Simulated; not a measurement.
Here is an input file for CH5NO2Si2, SMILES N=C1O[SiH](O)[SiH2]1. Write the same calculation for the Python package.

```yaml
crystal:
  periodic: [false, false, false]
  atoms:
    - { symbol: "N", position_ang: [0.9634, -1.946, 1.2218] }
    - { symbol: C, position_ang: [0.3995, -0.9572, 0.5123] }
    - { symbol: O, position_ang: [-0.8007, -0.3396, 0.8543] }
    - { symbol: Si, position_ang: [-0.8689, 0.6949, -0.4371] }
    - { symbol: O, position_ang: [-0.9762, 2.2419, 0.0774] }
    - { symbol: Si, position_ang: [0.9923, -0.1413, -1.0167] }
    - { symbol: H, position_ang: [0.3184, -2.0708, 2.0132] }
    - { symbol: H, position_ang: [-2.1133, 0.3566, -1.2258] }
    - { symbol: H, position_ang: [-1.0514, 2.3847, 1.0981] }
    - { symbol: H, position_ang: [2.1944, 0.7274, -0.8527] }
    - { symbol: H, position_ang: [1.0079, -1.0077, -2.2242] }
basis:
  gaussian:
    orbitals: cc-pVDZ
correlation:
  method: mp2
output:
  forces: true
```

The script, `deck.py`:
```python
'''Run CH5NO2Si2 from an input written out key by key.'''

import dft as az
import numpy as np

deck = {
    'crystal': {
        'periodic': [False, False, False],
        'atoms': [
            {'symbol': 'N', 'position_ang': [0.9634, -1.946, 1.2218]},
            {'symbol': 'C', 'position_ang': [0.3995, -0.9572, 0.5123]},
            {'symbol': 'O', 'position_ang': [-0.8007, -0.3396, 0.8543]},
            {'symbol': 'Si', 'position_ang': [-0.8689, 0.6949, -0.4371]},
            {'symbol': 'O', 'position_ang': [-0.9762, 2.2419, 0.0774]},
            {'symbol': 'Si', 'position_ang': [0.9923, -0.1413, -1.0167]},
            {'symbol': 'H', 'position_ang': [0.3184, -2.0708, 2.0132]},
            {'symbol': 'H', 'position_ang': [-2.1133, 0.3566, -1.2258]},
            {'symbol': 'H', 'position_ang': [-1.0514, 2.3847, 1.0981]},
            {'symbol': 'H', 'position_ang': [2.1944, 0.7274, -0.8527]},
            {'symbol': 'H', 'position_ang': [1.0079, -1.0077, -2.2242]},
        ],
    },
    'basis': {'gaussian': {'orbitals': 'cc-pVDZ'}},
    'correlation': {'method': 'mp2'},
    'output': {'forces': True},
}
session = az.Session.from_dict(deck)
rep = session.plan(threads=1).execute().report

print(f'E = {rep["free_energy_ev"]:.6f} eV = {rep["free_energy_ev"] / 27.211386246:.7f} Ha')
print('converged:', rep['converged'], ' doubts:', rep['published_state_doubts'] or 'none')
symbols = ['N', 'C', 'O', 'Si', 'O', 'Si', 'H', 'H', 'H', 'H', 'H']
parts = rep['correlation']
for name in ('random_phase', 'coupled_cluster', 'perturbative'):
    if name in parts:
        print(f'{name:16s} {parts[name]["energy"]["hartree"]:12.7f} Ha')
if 'second_order' in parts:
    pair = parts['second_order']
    print(f'MP2 same spin {pair["same_spin"]["hartree"]:.7f} Ha, opposite spin {pair["opposite_spin"]["hartree"]:.7f} Ha')

print('forces (eV/A)')
for symbol, f in zip(symbols, rep['forces_ev_ang']):
    print(f'  {symbol:2s} {f[0]:9.4f} {f[1]:9.4f} {f[2]:9.4f}')
charges = rep['charge_distribution']
print('dipole moment', round(4.803205 * float(np.linalg.norm(charges['dipole_moment_e_ang'])), 3), 'D')
print('Mulliken:', [(s, round(q, 3)) for s, q in zip(symbols, charges['mulliken_charges_e'])])
```

```console
$ python deck.py
E = -22413.384899 eV = -823.6767027 Ha
converged: True  doubts: none
MP2 same spin -0.2187257 Ha, opposite spin -0.6401168 Ha
forces (eV/A)
  N    -1.2164    2.4622   -1.8102
  C     1.6917   -4.0463    3.6451
  O     0.3028   -1.5450    1.7574
  Si   -4.4200    2.0296   -1.9832
  O    -0.2839    2.2151    3.2732
  Si    3.4396   -0.1895   -2.6777
  H    -0.2136   -0.3017    0.4177
  H     0.2910    0.1715    0.1556
  H     0.1875   -0.4713   -2.8405
  H     0.0271   -0.2702   -0.0117
  H     0.1943   -0.0543    0.0744
dipole moment 1.542 D
Mulliken: [('N', -0.215), ('C', 0.049), ('O', -0.386), ('Si', 0.664), ('O', -0.422), ('Si', 0.229), ('H', 0.095), ('H', -0.139), ('H', 0.225), ('H', -0.05), ('H', -0.052)]
```

What to keep in mind:
- Total energies depend on the basis set; only differences at equal settings carry meaning.
- The geometry is a force-field or estimated start, not a minimum of this method, and the basis set is short of its limit.
- Timing: 7 s on 1 thread of Arm Neoverse V2 (shared host), peak memory 0.35 GiB.

(Lines on the test bed's own set-up are left out of the output.)
